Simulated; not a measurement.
# InCl2F (SMILES [F][In]([Cl])[Cl]) at RPA@PBE0/def2-SVP (core potential)

What is the electronic atomisation energy of InCl2F at RPA@PBE0/def2-SVP (core potential)? 

Program for the calculation: unnamed code.

38 further runs of the same task are left out: 7 that didn't finish, 31 set aside as unsound or not needed. Runs told in other sessions of the task aren't counted.

### Step 1. The structure to begin with

InCl2F has 4 atoms, charge 0, and is taken as a singlet. As SMILES, `[F][In]([Cl])[Cl]`. The coordinates come from a PBE0-D4/def2-TZVP relaxation.

Bond lengths: F1–In2 1.926 Å, In2–Cl3 2.285 Å, In2–Cl4 2.285 Å. Angles: F1–In2–Cl3 117.6°, F1–In2–Cl4 117.6°, Cl3–In2–Cl4 124.8°.

### Step 2. A single-point energy at RPA@PBE0/def2-SVP (core potential)

Input file job.yaml:

```yaml
crystal:
  periodic: [false, false, false]
  atoms:
    - symbol: F
      position_ang: [0.230900, 0.992100, 1.678900]
    - symbol: In
      position_ang: [0.019100, 0.009200, 0.035600]
    - symbol: Cl
      position_ang: [1.200200, -1.933300, -0.195800]
    - symbol: Cl
      position_ang: [-1.394700, 0.871700, -1.539000]
basis:
  gaussian:
    orbitals: def2-SVP
correlation:
  method: rpa
  frozen_orbitals: {Cl: 5, F: 1, In: 4}
hamiltonian:
  xc: pbe0
accuracy: high
```

Launch:

```console
$ dft run job.yaml --threads 1 --pin off --max-ram 3480MiB --events-out events.jsonl --progress --plain --runs-dir runs
```

What it wrote:

```text
Warning: RAYON_NUM_THREADS=1 ignored (pool sized by the plan → 1); use --threads N
Functional definition: PBE0
  name "PBE0"
  parameter a = 0.25
  parameter kappa = 0.804
  parameter beta = 0.06672455060314922
  exchange = (1 - a)*pbe_x(kappa = kappa, mu = beta*pi^2/3) + a*exact_x
  correlation = pbe_c(beta = beta)
1561 factors; integrals over basis functions are off by at most 3.4e-9 eV
mean field evaluation 1: about -32915.0971 eV, gradient 4.1e1 eV
mean field evaluation 2: about -32915.1461 eV, gradient 4.1e1 eV
mean field evaluation 4: about -32918.0871 eV, gradient 9.8e0 eV
mean field evaluation 8: about -32918.3499 eV, gradient 5.7e-1 eV
mean field evaluation 16: about -32918.3507 eV, gradient 1.9e-5 eV
mean field -32918.35065324 eV, -1209.7270736473 hartree, gradient 3.2e-8 eV, S^2 0.000000; 0 other end points of the search recorded, 0 dependent functions left out
15 core orbitals not correlated: weight in the atoms' cores, before any rotation towards them, 1.000 or more for the frozen orbitals, at most 0.000 for the correlated occupied ones
reference -32854.43463693 eV, -1207.3782033714 hartree; 17, 17 occupied and 44, 44 virtual orbitals, 1561 factors
Total energy: -32874.64330883 eV, -1208.1208583661 hartree
```

It took 9.3 s on 1 thread of Arm Neoverse V2, shared host; peak memory 0.27 GiB.

### Step 3. The Cl atom at the same level

Input file in.yaml:

```yaml
crystal:
  periodic: [false, false, false]
  atoms:
    - {symbol: Cl, position_ang: [0.000000, 0.000000, 0.000000]}
basis:
  gaussian:
    orbitals: def2-SVP
magnetization:
  spin_polarized: true
  initial_magnetization: 1
hamiltonian:
  xc: pbe0
correlation:
  method: rpa
  frozen_orbitals: {Cl: 5}
accuracy: high
```

Run the same way, it converges to -459.49186 Eh (log not shown).

### Step 4. The F atom, same level

Input file molecule.yaml:

```yaml
crystal:
  periodic: [false, false, false]
  atoms:
    - {symbol: F, position_ang: [0.000000, 0.000000, 0.000000]}
basis:
  gaussian:
    orbitals: def2-SVP
magnetization:
  spin_polarized: true
  initial_magnetization: 1
hamiltonian:
  xc: {name: PBE0}
correlation:
  method: rpa
  frozen_orbitals: {F: 1}
accuracy: high
```

Run the same way, it converges to -99.49082 Eh (log not shown).

### Step 5. The In atom, same level

Input file input.yaml:

```yaml
crystal:
  periodic: [false, false, false]
  atoms:
    - {symbol: In, position_ang: [0.000000, 0.000000, 0.000000]}
basis:
  gaussian:
    orbitals: def2-SVP
hamiltonian:
  xc: pbe0
correlation:
  method: rpa
  frozen_orbitals: {In: 4}
magnetization:
  spin_polarized: true
  initial_magnetization: 1
accuracy: high
```

Run the same way, it converges to -189.29457 Eh (log not shown).

### Step 6. Results

At RPA@PBE0/def2-SVP (core potential), 15 core orbitals frozen:

| quantity | value |
| --- | --- |
| molecule: total energy | -1208.12086 Eh |
| molecule: RPA correlation energy (valence) | -742.7 mEh |
| Cl atom: total energy | -459.49186 Eh |
| Cl atom: RPA correlation energy (valence) | -175.4 mEh |
| Cl atom: ⟨S²⟩ of the reference determinant | 0.752 |
| F atom: total energy | -99.49082 Eh |
| F atom: RPA correlation energy (valence) | -207.7 mEh |
| F atom: ⟨S²⟩ of the reference determinant | 0.751 |
| In atom: total energy | -189.29457 Eh |
| In atom: RPA correlation energy (valence) | -94.8 mEh |
| In atom: ⟨S²⟩ of the reference determinant | 0.753 |
| electronic atomisation energy | 9.571 eV |

In words: Taking the molecule apart into free atoms costs 9.57 eV (221 kcal/mol), before zero-point energy and without spin-orbit coupling.
